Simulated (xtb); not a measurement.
# [CH7BNO2]+ (SMILES [NH3+]CB(O)O): GFN1-xTB

What is the solvation energy at fixed shape (GBSA, dmso) of [CH7BNO2]+ at GFN1-xTB? 

The results are computed with xtb 6.7.1.

2 further runs of the same task are left out: 1 that didn't finish, 1 set aside as unsound or not needed.

**1. Starting point**

[CH7BNO2]+ has 12 atoms, charge +1, and is taken as a singlet. SMILES: `[NH3+]CB(O)O`. Geometry: relaxed at GFN2-xTB. This is one conformer, not always the lowest.

Bond lengths: N1–C2 1.494 Å, C2–B3 1.634 Å, B3–O4 1.350 Å, B3–O5 1.322 Å, N1–H6 1.025 Å, N1–H7 1.025 Å, N1–H8 1.037 Å, C2–H9 1.090 Å, C2–H10 1.088 Å, O4–H11 0.959 Å, O5–H12 0.955 Å. Some angles: N1–C2–B3 107.7°, C2–B3–O4 111.4°, C2–B3–O5 126.7°, O4–B3–O5 121.9°, N1–C2–H9 108.8°, N1–C2–H10 109.8°, B3–C2–H9 109.3°, B3–C2–H10 114.1°, C2–N1–H6 113.3°, C2–N1–H7 110.5°.

**2. Energy and gradient at GFN1-xTB**

start.xyz reads:

```xyz
12

N     -1.42545000     0.39417000     0.37627000
C      0.03350000     0.71192000     0.43730000
B      0.83196000    -0.46091000    -0.37287000
O      0.02197000    -1.50296000    -0.65457000
O      2.11018000    -0.45889000    -0.71145000
H     -1.94191000     0.70100000     1.20617000
H     -1.84980000     0.81306000    -0.45727000
H     -1.47958000    -0.63514000     0.26366000
H      0.34954000     0.70859000     1.48025000
H      0.20889000     1.71471000     0.05285000
H      0.43165000    -2.24514000    -1.10393000
H      2.70906000     0.25958000    -0.51642000
```

The run is started by

```console
$ xtb -c 1 --gfn 1 --json --grad -- start.xyz > start.out 2> xtb.err
```

Standard output:

```text
* xtb version 6.7.1
[...]
          :  # basis functions                  34          :
[...]
          :  # electrons                        30          :
[...]
          :  Hamiltonian                  GFN1-xTB          :
[...]
          :  net charge                          1          :
          :  unpaired electrons                  0          :
[...]
   *** convergence criteria satisfied after 9 iterations ***
[...]
         ::                     SUMMARY                     ::
         :::::::::::::::::::::::::::::::::::::::::::::::::::::
         :: total energy             -19.574179489912 Eh    ::
         :: gradient norm              0.028352331069 Eh/a0 ::
         :: HOMO-LUMO gap              7.584718167807 eV    ::
         ::.................................................::
         :: SCC energy               -19.756083753704 Eh    ::
         :: -> electrostatic           0.182848236967 Eh    ::
         :: repulsion energy           0.185201671196 Eh    ::
         :: dispersion energy         -0.003297407404 Eh    ::
         :: halogen bond corr.         0.000000000000 Eh    ::
         :: add. restraining           0.000000000000 Eh    ::
         :: total charge               1.000000000000 e     ::
         :::::::::::::::::::::::::::::::::::::::::::::::::::::
[...]
        15        2.0000           -0.6543084             -17.8046 (HOMO)
        16                         -0.3755751             -10.2199 (LUMO)
[...]
     #   Z sym  total        # sym  WBO       # sym  WBO       # sym  WBO
 ---------------------------------------------------------------------------
     1   7      3.593 --     7      0.908     6      0.905     2      0.897
                             8      0.874
     2   6      3.813 --    10      0.975     9      0.970     3      0.898
                             1      0.897
     3   5      3.277 --     5      1.212     4      1.139     2      0.898
     4   8      2.094 --     3      1.139    11      0.817
     5   8      2.148 --     3      1.212    12      0.832
     6   1      0.924 --     1      0.905
     7   1      0.927 --     1      0.908
     8   1      0.934 --     1      0.874
     9   1      0.993 --     2      0.970
    10   1      0.993 --     2      0.975
    11   1      0.840 --     4      0.817
[...]
          | TOTAL ENERGY              -19.574179489912 Eh   |
          | GRADIENT NORM               0.028352331069 Eh/α |
          | HOMO-LUMO GAP               7.584718167807 eV   |
           -------------------------------------------------
[...]
```

Standard error:

```text
normal termination of xtb
```

Run time: 0.034 s. Hardware: 1 thread of Arm Neoverse N1, shared host.

**3. The charge distribution at GFN1-xTB (GBSA dmso)**

in.coord reads:

```
$coord angs
    -1.4254500     0.3941700     0.3762700  N
     0.0335000     0.7119200     0.4373000  C
     0.8319600    -0.4609100    -0.3728700  B
     0.0219700    -1.5029600    -0.6545700  O
     2.1101800    -0.4588900    -0.7114500  O
    -1.9419100     0.7010000     1.2061700  H
    -1.8498000     0.8130600    -0.4572700  H
    -1.4795800    -0.6351400     0.2636600  H
     0.3495400     0.7085900     1.4802500  H
     0.2088900     1.7147100     0.0528500  H
     0.4316500    -2.2451400    -1.1039300  H
     2.7090600     0.2595800    -0.5164200  H
$end
```

The run is started by

```console
$ xtb in.coord --lmo --chrg 1 --uhf 0 --gbsa dmso --wbo --gfn 1 | tee out.txt
```

Standard output:

```text
* xtb version 6.7.1
[...]
      * Solvation model:               GBSA
        Solvent                        dmso
[...]
        Solvent mass                       7.8130E+01 g/mol
[...]
          :  # basis functions                  34          :
[...]
          :  # electrons                        30          :
[...]
          :  Hamiltonian                  GFN1-xTB          :
[...]
          :  net charge                          1          :
          :  unpaired electrons                  0          :
[...]
   *** convergence criteria satisfied after 10 iterations ***
[...]
         ::                     SUMMARY                     ::
         :::::::::::::::::::::::::::::::::::::::::::::::::::::
         :: total energy             -19.665899708518 Eh    ::
         :: w/o Gsasa/hb/shift       -19.659129664916 Eh    ::
         :: gradient norm              0.037215681283 Eh/a0 ::
         :: HOMO-LUMO gap              7.975211890911 eV    ::
         ::.................................................::
         :: SCC energy               -19.847803972310 Eh    ::
         :: -> electrostatic           0.190303554833 Eh    ::
         :: -> Gsolv                  -0.092600743064 Eh    ::
         ::    -> Gelec               -0.085830699462 Eh    ::
         ::    -> Gsasa               -0.002596795287 Eh    ::
         ::    -> Ghb                 -0.008393435576 Eh    ::
         ::    -> Gshift               0.004220187262 Eh    ::
         :: repulsion energy           0.185201671196 Eh    ::
         :: dispersion energy         -0.003297407404 Eh    ::
         :: halogen bond corr.         0.000000000000 Eh    ::
[...]
        15        2.0000           -0.5013131             -13.6414 (HOMO)
        16                         -0.2082295              -5.6662 (LUMO)
[...]
     #   Z sym  total        # sym  WBO       # sym  WBO       # sym  WBO
 ---------------------------------------------------------------------------
     1   7      3.597 --     2      0.907     7      0.903     6      0.899
                             8      0.879
     2   6      3.833 --    10      0.973     9      0.968     3      0.911
                             1      0.907
     3   5      3.276 --     5      1.200     4      1.137     2      0.911
     4   8      2.078 --     3      1.137    11      0.810
     5   8      2.115 --     3      1.200    12      0.813
     6   1      0.916 --     1      0.899
     7   1      0.921 --     1      0.903
     8   1      0.933 --     1      0.879
     9   1      0.992 --     2      0.968
    10   1      0.991 --     2      0.973
    11   1      0.831 --     4      0.810
[...]
          | TOTAL ENERGY              -19.665899708518 Eh   |
          | GRADIENT NORM               0.037215681283 Eh/α |
          | HOMO-LUMO GAP               7.975211890911 eV   |
           -------------------------------------------------
[...]
```

Standard error:

```text
normal termination of xtb
```

Run time: 0.038 s. Hardware: 1 thread of Arm Neoverse N1, shared host.

Atomic charges (e):

| atom | Mulliken |
| --- | --- |
| N1 | -0.218 |
| C2 | -0.062 |
| B3 | +0.574 |
| O4 | -0.599 |
| O5 | -0.567 |
| H6 | +0.293 |
| H7 | +0.288 |
| H8 | +0.291 |
| H9 | +0.085 |
| H10 | +0.083 |
| H11 | +0.417 |
| H12 | +0.414 |

**4. What came out**

At GFN1-xTB:

| quantity | value |
| --- | --- |
| gas phase: total energy | -19.57418 Eh |
| gas phase: HOMO energy | -17.80 eV |
| gas phase: LUMO energy | -10.22 eV |
| gas phase: HOMO–LUMO gap | 7.58 eV |
| gas phase: dispersion energy | -8.66 kJ/mol |
| gas phase: largest force on an atom | 0.875 eV/Å |
| GBSA, dmso: total energy | -19.66590 Eh |
| GBSA, dmso: HOMO energy | -13.64 eV |
| GBSA, dmso: LUMO energy | -5.67 eV |
| GBSA, dmso: HOMO–LUMO gap | 7.98 eV |
| GBSA, dmso: dispersion energy | -8.66 kJ/mol |
| GBSA, dmso: solvent term in the energy | -243.1 kJ/mol |
| energy change from gas to solvent at fixed shape | -2.496 eV |

What this shows: The solvent model (GBSA, dmso) lowers the energy by 2.50 eV (−241 kJ/mol) at the same shape. The largest force (gas phase) is 0.87 eV/Å: the shape isn't a stationary point for this species at this level.
